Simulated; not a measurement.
# LaN3F: one candidate of a structure search

The task: take a trial cell of LaN3F to zero force and stress.

Method: DFT PBE, scalar-relativistic, plane waves, PAW.

**1. Starting point**

Symmetry: P4mm, No. 99, tetragonal system. Conventional cell: a = 3.889 Å, b = 3.889 Å, c = 3.955 Å, α = 90.00°, β = 90.00°, γ = 90.00°. La (site symmetry 4mm) has 6 N at 1.80 to 2.15 Å as nearest neighbours. N (site symmetry 4mm) has 2 La at 1.80 to 2.15 Å as nearest neighbours. N (site symmetry 2mm) is surrounded by 2 La at 1.95 Å. F (site symmetry 4mm) has 12 N at 2.71 to 2.84 Å as nearest neighbours.

Structure file:

```
La N F
1.0
     3.88943    0.00000    0.00000
     0.00000    3.88943    0.00000
     0.00000    0.00000    3.95465
La N F
1 3 1
Direct
  0.50000 0.50000 0.50000
  0.50000 0.50000 0.04400
  0.50000 0.00000 0.54000
  0.00000 0.50000 0.54000
  0.00000 0.00000 0.01800
```

Recipe of the guess: species swapped into a database cell of KNbO3 (P4mm, No. 99), with F on the K sites, La on the Nb sites and N on the O sites. The dimensions are guesses.

**2. A first look at the guess**

Input file input.yaml:

```yaml
crystal:
  lattice:
    - [3.88943482, 0.0, 0.0]
    - [0.0, 3.88943482, 0.0]
    - [0.0, 0.0, 3.95464821]
  atoms:
    - { symbol: La, position: [0.5, 0.5, 0.5] }
    - { symbol: "N", position: [0.5, 0.5, 0.044] }
    - { symbol: "N", position: [0.5, 0.0, 0.54000002] }
    - { symbol: "N", position: [0.0, 0.5, 0.54000002] }
    - { symbol: F, position: [0.0, 0.0, 0.018] }
basis:
  ecutwfc: 420
kpoints:
  mp_grid: { grid: [4, 4, 4] }
hamiltonian:
  xc: pbe
scf:
  occupations: { method: gaussian, width: 0.1 }
  lower_state_search: "off"
output:
  forces: true
  stress: true
  eigenvalues: true
```

Command:

```sh
> dft run input.yaml --threads 1 --pin off --max-ram 2560MiB --backend cpu --events-out ev --progress --plain --runs-dir out
```

What it wrote, shortened:

```text
Warning: RAYON_NUM_THREADS=1 ignored (pool sized by the plan → 1); use --threads N
[...]
Pseudopotentials: kind: paw
Pseudopotential: La, paw, valence charge 11, recommended cutoff 420 eV (normal), La.paw
Pseudopotential: N, paw, valence charge 5, recommended cutoff 420 eV (normal), N.paw
Pseudopotential: F, paw, valence charge 7, recommended cutoff 420 eV (normal), F.paw
Functional definition: PBE
[...]
Crystal: 5 atoms, lattice volume = 59.825 Å³
Basis set: ecut = 420 eV, 1197 PW (Γ), exchange–correlation on 54×54×54 points (8 copies of the dense FFT grid, shifted against one another)
Bands: 22, of which v1, the nominal top of the filled ones, is band 17 counted from 1 (16 counted from 0)
Symmetry: 8 space group operations
[...]
SCF converged after 14 iterations
Free energy (F): -8196.484240 eV
[...]
E sigma→0 (E₀):  -8196.470950 eV
Entropy (-TS):   -0.026582 eV (-5.316 meV/atom)
Fermi energy:    7.124502 eV
[...]
--- Forces (eV/Å), atoms counted from 1 ---
  atom   1  La     0.00000000     0.00000000     1.13428724
  atom   2  N      0.00000000     0.00000000    -2.22568101
  atom   3  N      0.00000000     0.00000000     0.40522540
  atom   4  N      0.00000000     0.00000000     0.40522540
  atom   5  F      0.00000000     0.00000000     0.28112877
[...]
--- Stress (GPa, compression-positive) ---
       27.614637       0.000000      -0.000000
        0.000000      27.614637       0.000000
       -0.000000       0.000000      27.745006
  P = ⅓ Tr σ = 27.6581 GPa (276.581 kbar)
--- Band table (eV; the first three rows and the last of 18) ---
[... band rows left out ...]
[...]
```

Wall time 3.8 s (1 thread of Intel Xeon at 2.70GHz, shared host); peak memory 0.36 GiB.

Read-out: pressure 27.7 GPa, largest force 2.23 eV/Å, gap on this mesh none (metal). A cheap, loose relaxation comes first.

**3. A loose first relaxation**

input.yaml, as its differences from that of step 2:

```diff
@@ -24 +24,6 @@
   eigenvalues: true
+relax:
+  adjacent_minimum: "off"
+  f_tol: 0.04
+  max_steps: 70
+  cell: { stress_tol: 0.4 }
```

Command:

```sh
> dft run input.yaml --threads 1 --pin off --max-ram 2560MiB --backend cpu --events-out ev --progress --plain --runs-dir out
```

What it wrote:

```text
Warning: RAYON_NUM_THREADS=1 ignored (pool sized by the plan → 1); use --threads N
Engine: dft, x86_64-unknown-linux-gnu
[... 5 set-up lines as earlier in the session ...]
  parameter kappa = 0.804
  parameter beta = 0.06672455060314922
  exchange = pbe_x(kappa = kappa, mu = beta*pi^2/3)
  correlation = pbe_c(beta = beta)
Crystal: 5 atoms, lattice volume = 59.825 Å³
Basis set: ecut = 420 eV, 1197 PW (Γ), exchange–correlation on 54×54×54 points (8 copies of the dense FFT grid, shifted against one another)
Bands: 22, of which v1, the nominal top of the filled ones, is band 17 counted from 1 (16 counted from 0)
[... 1 set-up line as earlier in the session ...]
Space group: P4mm (ITA 99), of the structure as read, at distance tolerance 3.9e-5 Å
k-points: 18 of 64 (time reversal used)
Non-local potential: La, projectors of the file, l = 0: 3, l = 1: 2, l = 2: 2, l = 3: 3
Non-local potential: N, projectors of the file, l = 0: 2, l = 1: 2, l = 2: 1
Non-local potential: F, projectors of the file, l = 0: 2, l = 1: 2, l = 2: 1
PAW form: soft (Blöchl's): semilocal exchange-correlation on the pseudo side does not see the compensation charge
PAW one-centre angular grid: La, 590 points (default); XC on 64 Gauss nodes
PAW one-centre angular grid: N, 110 points (default); XC on 64 Gauss nodes
PAW one-centre angular grid: F, 110 points (default); XC on 64 Gauss nodes
Initial density: superposition of atomic densities (neutral atoms: chi_scale 0, normalization atom), corrected by the library's trained network
Initial wavefunctions: pseudopotential atomic-orbital guess
Functional: x = pbe(κ = 0.804, μ = 0.2195149727645171), c = pbe(β = 0.06672455060314922)
SCF iter   1: F=—  HF=-8196.919977 eV  |F-HF|=—  |Δ(HF+E_count)|=         —  Δρ=5.86e-2  dr2=2.72e0  ethr=1.77e-3  ⟨swp⟩=4.6  Hψ=1714  notcnv=0
preconditioner: auto → LDOS  [insulator: Δε(μ)=0.130 eV  Ē_g=11.050 eV  σ=0.100 eV  W_gap=0.63  n_scr=18 (ndim 8)  ℏωp=26.7 eV  f_vac=0.013  D(μ)=1.52/eV (n_scr^D=6)  ε∞_Penn≈6.9  β→1.0]
SCF iter   2: F=—  HF=-8201.351127 eV  |F-HF|=—  |Δ(HF+E_count)|=    4.43e0  Δρ=3.74e-1  dr2=1.09e2  ethr=1.77e-3  ⟨swp⟩=3.9  Hψ=996  notcnv=0  defer=20  recentre
preconditioner: auto → Kerker (q_TF=auto, 2.471 Å⁻¹)  [metal: Δε(μ)=0.016 eV  Ē_g=10.625 eV  σ=0.100 eV  W_gap=0.09  n_scr=18 (ndim 8)  ℏωp=26.7 eV  f_vac=0.006  D(μ)=7.73/eV (n_scr^D=110)  β→0.5]
SCF iter   3: F=—  HF=-8196.711909 eV  |F-HF|=—  |Δ(HF+E_count)|=    4.64e0  Δρ=4.47e-2  dr2=1.69e0  ethr=1.77e-3  ⟨swp⟩=3.2  Hψ=1013  notcnv=0  defer=4
SCF iter   4: F=—  HF=-8196.561775 eV  |F-HF|=—  |Δ(HF+E_count)|=   1.50e-1  Δρ=2.91e-2  dr2=7.89e-1  ethr=1.77e-3  ⟨swp⟩=1.8  Hψ=574  notcnv=0  defer=19
SCF iter   5: F=—  HF=-8196.486856 eV  |F-HF|=—  |Δ(HF+E_count)|=   7.49e-2  Δρ=1.33e-2  dr2=6.46e-2  ethr=1.77e-3  ⟨swp⟩=1.9  Hψ=489  notcnv=0  defer=19
SCF iter   6: F=—  HF=-8196.492037 eV  |F-HF|=—  |Δ(HF+E_count)|=   5.18e-3  Δρ=1.71e-2  dr2=1.81e-1  ethr=1.96e-4  ⟨swp⟩=2.7  Hψ=679  notcnv=0  defer=21  recentre
SCF iter   7: F=—  HF=-8196.484917 eV  |F-HF|=—  |Δ(HF+E_count)|=   7.12e-3  Δρ=5.03e-3  dr2=1.82e-2  ethr=1.96e-4  ⟨swp⟩=1.2  Hψ=380  notcnv=0  defer=21
SCF iter   8: F=—  HF=-8196.485863 eV  |F-HF|=—  |Δ(HF+E_count)|=   9.46e-4  Δρ=4.96e-3  dr2=2.25e-2  ethr=5.52e-5  ⟨swp⟩=1.0  Hψ=375  notcnv=0  defer=21
SCF iter   9: F=—  HF=-8196.485855 eV  |F-HF|=—  |Δ(HF+E_count)|=   7.80e-6  Δρ=5.09e-3  dr2=2.27e-2  ethr=5.52e-5  ⟨swp⟩=1.0  Hψ=375  notcnv=0  defer=21
SCF iter  10: F=—  HF=-8196.484467 eV  |F-HF|=—  |Δ(HF+E_count)|=   1.39e-3  Δρ=1.37e-3  dr2=1.37e-3  ethr=5.52e-5  ⟨swp⟩=1.0  Hψ=375  notcnv=0  defer=21
SCF iter  11: F=—  HF=-8196.484372 eV  |F-HF|=—  |Δ(HF+E_count)|=   9.48e-5  Δρ=3.87e-4  dr2=1.04e-4  ethr=4.16e-6  ⟨swp⟩=1.6  Hψ=408  notcnv=0  defer=20
SCF iter  12: F=—  HF=-8196.484363 eV  |F-HF|=—  |Δ(HF+E_count)|=   9.22e-6  Δρ=7.15e-5  dr2=4.02e-6  ethr=3.16e-7  ⟨swp⟩=1.8  Hψ=412  notcnv=0  defer=20
SCF iter  13: F=—  HF=-8196.484240 eV  |F-HF|=—  |Δ(HF+E_count)|=   1.22e-4  Δρ=2.57e-5  dr2=4.57e-7  ethr=1.22e-8  ⟨swp⟩=2.1  Hψ=484  notcnv=0  defer=20
SCF iter  14: F=-8196.484240 eV  HF=-8196.484240 eV  |F-HF|=4.97e-9  |Δ(HF+E_count)|=   1.68e-8  Δρ=3.91e-6  dr2=1.29e-8  ethr=3.03e-10  ⟨swp⟩=8.0  Hψ=1810  notcnv=0
SCF 1 converged in 14 iterations: F = -8196.484240 eV  dr2 = 1.29e-8
relax step   1: F+E_penalty+E_count = -8196.48424041 eV  Δ(F+E_penalty+E_count) = +0.000e0 eV  max|allowed force component| = 2.226e0 eV/Å  Δτ_max = 0.0000 Å  P = +27.658 GPa  Ω = 59.825 Å³  (14 SCF iters, dr2 threshold 1.00e-7 eV, accepted)
[... from here on, the SCF cycles and remarks between the steps are left out ...]
relax step   2: F+E_penalty+E_count = -8197.49552963 eV  Δ(F+E_penalty+E_count) = -1.011e0 eV  max|allowed force component| = 1.898e0 eV/Å  Δτ_max = 0.1849 Å  P = +9.717 GPa  Ω = 68.761 Å³  energy of the carried Pulay correction = -3.299e-2 eV  (10 SCF iters, dr2 threshold 5.00e-7 eV, accepted)
relax step   3: F+E_penalty+E_count = -8198.10857480 eV  Δ(F+E_penalty+E_count) = -6.130e-1 eV  max|allowed force component| = 1.590e0 eV/Å  Δτ_max = 0.1923 Å  P = +2.930 GPa  Ω = 74.496 Å³  energy of the carried Pulay correction = -5.187e-2 eV  (9 SCF iters, dr2 threshold 5.00e-7 eV, accepted)
relax step   4: F+E_penalty+E_count = -8198.87492286 eV  Δ(F+E_penalty+E_count) = -7.663e-1 eV  max|allowed force component| = 2.396e0 eV/Å  Δτ_max = 0.1949 Å  P = +0.126 GPa  Ω = 77.886 Å³  energy of the carried Pulay correction = -6.230e-2 eV  (8 SCF iters, dr2 threshold 5.00e-7 eV, accepted)
relax step   5: F+E_penalty+E_count = -8199.95951874 eV  Δ(F+E_penalty+E_count) = -1.085e0 eV  max|allowed force component| = 2.668e0 eV/Å  Δτ_max = 0.1948 Å  P = -4.116 GPa  Ω = 80.096 Å³  energy of the carried Pulay correction = -6.884e-2 eV  (9 SCF iters, dr2 threshold 5.00e-7 eV, accepted)
relax step   6: F+E_penalty+E_count = -8201.39893851 eV  Δ(F+E_penalty+E_count) = -1.439e0 eV  max|allowed force component| = 3.177e0 eV/Å  Δτ_max = 0.1957 Å  P = -7.546 GPa  Ω = 79.215 Å³  energy of the carried Pulay correction = -6.626e-2 eV  (9 SCF iters, dr2 threshold 5.00e-7 eV, accepted)
relax step   7: F+E_penalty+E_count = -8202.85149074 eV  Δ(F+E_penalty+E_count) = -1.453e0 eV  max|allowed force component| = 2.555e0 eV/Å  Δτ_max = 0.1949 Å  P = -11.360 GPa  Ω = 77.694 Å³  energy of the carried Pulay correction = -6.172e-2 eV  (9 SCF iters, dr2 threshold 5.00e-7 eV, accepted)
relax step   8: F+E_penalty+E_count = -8204.35420309 eV  Δ(F+E_penalty+E_count) = -1.503e0 eV  max|allowed force component| = 2.563e0 eV/Å  Δτ_max = 0.1298 Å  P = -13.823 GPa  Ω = 72.365 Å³  energy of the carried Pulay correction = -4.505e-2 eV  (8 SCF iters, dr2 threshold 5.00e-7 eV, accepted)
relax step   9: F+E_penalty+E_count = -8205.37682846 eV  Δ(F+E_penalty+E_count) = -1.023e0 eV  max|allowed force component| = 2.149e0 eV/Å  Δτ_max = 0.0280 Å  P = -10.296 GPa  Ω = 66.151 Å³  energy of the carried Pulay correction = -2.384e-2 eV  (7 SCF iters, dr2 threshold 5.00e-7 eV, accepted)
relax step  10: F+E_penalty+E_count = -8206.05203550 eV  Δ(F+E_penalty+E_count) = -6.752e-1 eV  max|allowed force component| = 9.909e-1 eV/Å  Δτ_max = 0.0667 Å  P = -1.463 GPa  Ω = 60.086 Å³  energy of the carried Pulay correction = -1.033e-3 eV  (7 SCF iters, dr2 threshold 5.00e-7 eV, accepted)
relax step  11: F+E_penalty+E_count = -8206.18829810 eV  Δ(F+E_penalty+E_count) = -1.363e-1 eV  max|allowed force component| = 1.376e-1 eV/Å  Δτ_max = 0.0884 Å  P = -0.941 GPa  Ω = 59.220 Å³  energy of the carried Pulay correction = +2.412e-3 eV  (8 SCF iters, dr2 threshold 5.00e-7 eV, accepted)
relax step  12: F+E_penalty+E_count = -8206.19335159 eV  Δ(F+E_penalty+E_count) = -5.053e-3 eV  max|allowed force component| = 6.131e-2 eV/Å  Δτ_max = 0.0254 Å  P = +0.605 GPa  Ω = 58.642 Å³  energy of the carried Pulay correction = +4.738e-3 eV  (6 SCF iters, dr2 threshold 5.00e-7 eV, accepted)
relax step  13: F+E_penalty+E_count = -8206.19373794 eV  Δ(F+E_penalty+E_count) = -3.863e-4 eV  max|allowed force component| = 1.662e-2 eV/Å  Δτ_max = 0.0125 Å  P = +0.039 GPa  Ω = 58.867 Å³  energy of the carried Pulay correction = +3.831e-3 eV  (6 SCF iters, dr2 threshold 5.00e-7 eV, accepted)
relax step  14: F+E_penalty+E_count = -8206.53588962 eV  Δ(F+E_penalty+E_count) = -3.422e-1 eV  max|allowed force component| = 4.169e-2 eV/Å  Δτ_max = 0.0000 Å  P = +5.226 GPa  Ω = 58.867 Å³  stress off target by 1.41e1 GPa  SCF on the basis re-selected at this cell (its energy is not comparable with the rows above)  (7 SCF iters)
relax step  15: F+E_penalty+E_count = -8206.62656659 eV  Δ(F+E_penalty+E_count) = -9.068e-2 eV  max|allowed force component| = 1.177e-1 eV/Å  Δτ_max = 0.0318 Å  P = +0.846 GPa  Ω = 60.577 Å³  energy of the carried Pulay correction = -7.924e-3 eV  (6 SCF iters, dr2 threshold 5.00e-7 eV, accepted)
relax step  16: F+E_penalty+E_count = -8206.64100681 eV  Δ(F+E_penalty+E_count) = -1.444e-2 eV  max|allowed force component| = 3.975e-1 eV/Å  Δτ_max = 0.0210 Å  P = -0.528 GPa  Ω = 61.283 Å³  energy of the carried Pulay correction = -1.171e-2 eV  (7 SCF iters, dr2 threshold 5.00e-7 eV, accepted)
relax step  17: F+E_penalty+E_count = -8206.64499666 eV  Δ(F+E_penalty+E_count) = -3.990e-3 eV  max|allowed force component| = 1.264e-1 eV/Å  Δτ_max = 0.0125 Å  P = -0.246 GPa  Ω = 61.206 Å³  energy of the carried Pulay correction = -1.135e-2 eV  (6 SCF iters, dr2 threshold 5.00e-7 eV, accepted)
relax step  18: F+E_penalty+E_count = -8206.64553483 eV  Δ(F+E_penalty+E_count) = -5.382e-4 eV  max|allowed force component| = 8.542e-2 eV/Å  Δτ_max = 0.0036 Å  P = -0.177 GPa  Ω = 61.187 Å³  energy of the carried Pulay correction = -1.137e-2 eV  (6 SCF iters, dr2 threshold 5.00e-7 eV, accepted)
relax step  19: F+E_penalty+E_count = -8206.64572399 eV  Δ(F+E_penalty+E_count) = -1.892e-4 eV  max|allowed force component| = 2.344e-2 eV/Å  Δτ_max = 0.0054 Å  P = -0.031 GPa  Ω = 61.188 Å³  energy of the carried Pulay correction = -1.145e-2 eV  (6 SCF iters, dr2 threshold 4.56e-7 eV, accepted)
relax step  20: F+E_penalty+E_count = -8206.66577221 eV  Δ(F+E_penalty+E_count) = -2.005e-2 eV  max|allowed force component| = 2.275e-2 eV/Å  Δτ_max = 0.0000 Å  P = +0.459 GPa  Ω = 61.188 Å³  stress off target by 1.06e0 GPa  SCF on the basis re-selected at this cell (its energy is not comparable with the rows above)  (6 SCF iters)
relax step  21: F+E_penalty+E_count = -8206.66563589 eV  Δ(F+E_penalty+E_count) = +1.363e-4 eV  max|allowed force component| = 8.127e-3 eV/Å  Δτ_max = 0.0035 Å  P = +0.136 GPa  Ω = 61.387 Å³  energy of the carried Pulay correction = -9.333e-4 eV  (6 SCF iters, dr2 threshold 5.00e-7 eV, accepted)
relax step  22: F+E_penalty+E_count = -8206.66668077 eV  Δ(F+E_penalty+E_count) = -1.045e-3 eV  max|allowed force component| = 8.076e-3 eV/Å  Δτ_max = 0.0000 Å  P = +0.145 GPa  Ω = 61.387 Å³  stress off target by 1.92e-1 GPa  SCF on the basis re-selected at this cell (its energy is not comparable with the rows above)  (6 SCF iters)
basis re-selected at this cell: Δ(F+E_penalty+E_count) = -1.045e-3 eV, ΔP = +0.009 GPa vs the last step (what re-selecting the basis moved, of the pressure what is left beyond the Pulay correction that the steps carried, after the strain that the cell walked since its last selection, with what the two solves' SCF thresholds leave and, on support functions, any second-order correction that the steps lacked; it is no measure of the basis error at this ecutwfc). This SCF's stress stands 1.92e-1 GPa from its target on what of the cell is left free (relax.cell.stress_tol is 4.00e-1 GPa) and its largest allowed force component is 8.08e-3 eV/Å (relax.f_tol is 4.00e-2 eV/Å): within both
SCF converged after 6 iterations
Free energy (F): -8206.666681 eV
Harris-Foulkes:  -8206.666681 eV  (|F-HF|=3.64e-12)
Internal energy: -8206.655384 eV  (E = F + TS)
E sigma→0 (E₀):  -8206.661032 eV
Entropy (-TS):   -0.011297 eV (-2.259 meV/atom)
Fermi energy:    9.690019 eV
--- Per-component energies (eV) ---
  E_band       = -28.342052
  E_kinetic    = 768.904170
  E_local      = -1322.409604  (includes V_loc(G=0)·N_el)
  E_nonlocal   = 310.760862
  E_hartree    = 435.414090
  E_xc         = -395.691365
  E_vxc        = -473.960108  (∫ρ·V_xc dr)
  E_paw        = -5994.757362  (= ΣΔE_a)
  E_vpaw       = -182.467827  (= ΣTr[D̂ρ^β])
  E_aug_tail   = 0.002299  (compensation charges beyond the density's cutoff)
  E_ewald      = -2008.878475
  E_smearing   = -0.011297  (= −TS)
  E_closure    = 0.000000  (closes the sum)
  Σ components = -8206.666681   (vs F -8206.666681, Δ=0.00e0)
--- Forces (eV/Å), atoms counted from 1 ---
  atom   1  La     0.00000000     0.00000000    -0.00476886
  atom   2  N      0.00000000    -0.00000000    -0.00478735
  atom   3  N     -0.00000000    -0.00000000     0.00074080
  atom   4  N      0.00000000     0.00000000     0.00074080
  atom   5  F      0.00000000    -0.00000000     0.00807607
  max |Σ_I F_I| component: 1.46e-6 eV/Å
--- Stress (GPa, compression-positive) ---
        0.121683       0.000000       0.000000
        0.000000       0.121683      -0.000000
        0.000000      -0.000000       0.191957
  P = ⅓ Tr σ = 0.1451 GPa (1.451 kbar)
--- Band table (eV; the first three rows and the last of 18) ---
  k-point 0: bands = ["-22.2152", "-14.2820", "-8.6427", "-5.5283", "-5.4003", "-5.4003", "-1.5540", "1.0479", "3.2115", "3.2115", "4.3185", "4.3185", "4.3970", "7.7515", "8.2715", "9.1820", "10.2316", "10.2316", "11.2081", "13.0782", "13.0927", "13.0927"]
  k-point 1: bands = ["-22.2120", "-14.2852", "-8.9026", "-5.3930", "-5.3930", "-4.9580", "-1.5493", "0.8183", "3.1038", "3.1038", "4.2980", "4.3804", "4.3804", "7.0488", "8.1055", "9.3986", "10.2489", "10.2489", "11.4807", "12.9613", "12.9613", "13.0757"]
  k-point 2: bands = ["-22.2088", "-14.2884", "-9.1125", "-5.3857", "-5.3857", "-4.3814", "-1.5446", "0.5287", "3.0068", "3.0068", "4.1032", "4.4320", "4.4320", "6.7325", "7.9610", "9.3414", "10.2633", "10.2633", "11.7349", "12.8895", "12.8895", "13.0444"]
  k-point 17: bands = ["-21.7751", "-14.4272", "-7.1657", "-6.9724", "-6.9724", "-3.7499", "-3.7499", "-3.3479", "3.8995", "4.4723", "4.4723", "5.4623", "6.0917", "7.0001", "7.0001", "10.6215", "12.1585", "12.3700", "12.3700", "12.7187", "12.7187", "13.0056"]
--- Relaxed structure (19 steps of the walk, 19 accepted, 3 SCFs on fresh bases) ---
  F+E_penalty+E_count = -8206.66668077 eV   max|allowed force component| = 8.076e-3 eV/Å   (the final SCF, on the basis selected at the relaxed cell)
  cell:  # Å, volume = 61.3868 Å³
    - [3.4495581373053317, 1.0534066498796834e-33, 1.46423524333276e-31]
    - [1.0534066498796834e-33, 3.4495581373053317, 0.0]
    - [1.488785788179069e-31, 0.0, 5.158796196264061]
  atoms:
    - { symbol: La, position: [0.5, 0.5, 0.30876905163074947] }
    - { symbol: N, position: [0.5, 0.5, -0.20782112547443496] }
    - { symbol: N, position: [0.5, 8.946283378152198e-66, 0.6787991940993297] }
    - { symbol: N, position: [-3.903669663906792e-32, 0.5, 0.6787991940993297] }
    - { symbol: F, position: [2.2500507328968678e-32, 1.0542197943230523e-81, 0.18345372564502652] }
```

Wall time 87 s (1 thread of Intel Xeon at 2.70GHz, shared host); peak memory 0.39 GiB.

Step by step:

```
step  E - E(step 1) (eV/cell)  largest force component (eV/Å)  pressure (GPa)  volume (Å³)
   1                   0.0000                          2.2257           27.66        59.82
   2                  -1.0113                          1.8985            9.72        68.76
   3                  -1.6243                          1.5903            2.93        74.50
   4                  -2.3907                          2.3960            0.13        77.89
   5                  -3.4753                          2.6680           -4.12        80.10
   6                  -4.9147                          3.1769           -7.55        79.22
   7                  -6.3673                          2.5549          -11.36        77.69
   8                  -7.8700                          2.5629          -13.82        72.37
   9                  -8.8926                          2.1494          -10.30        66.15
  10                  -9.5678                          0.9909           -1.46        60.09
  11                  -9.7041                          0.1376           -0.94        59.22
  12                  -9.7091                          0.0613            0.60        58.64
  13                  -9.7095                          0.0166            0.04        58.87
  14                 -10.0516                          0.0417            5.23        58.87
  15                 -10.1423                          0.1177            0.85        60.58
  16                 -10.1568                          0.3975           -0.53        61.28
  17                 -10.1608                          0.1264           -0.25        61.21
  18                 -10.1613                          0.0854           -0.18        61.19
  19                 -10.1615                          0.0234           -0.03        61.19
  20                 -10.1815                          0.0227            0.46        61.19
  21                 -10.1814                          0.0081            0.14        61.39
  22                 -10.1824                          0.0081            0.15        61.39
```

Step 1 is the start. Steps 14, 20, 22 each repeat the geometry before them on a plane-wave basis chosen anew, so the energy can jump there without any move.

|  | before | after | change |
| --- | --- | --- | --- |
| a (Å) | 3.889 | 3.450 | -11.3 % |
| b (Å) | 3.889 | 3.450 | -11.3 % |
| c (Å) | 3.955 | 5.159 | +30.4 % |
| volume (Å³/atom) | 11.96 | 12.28 | +2.6 % |
| shortest distance (Å) | 1.803 | 1.821 | +1.0 % |
| space group (0.01 Å) | P4mm | P4mm | same |

The run keeps the 8 symmetry operations of the start, so it could not have lowered the symmetry.

[end of part 1 of 2]
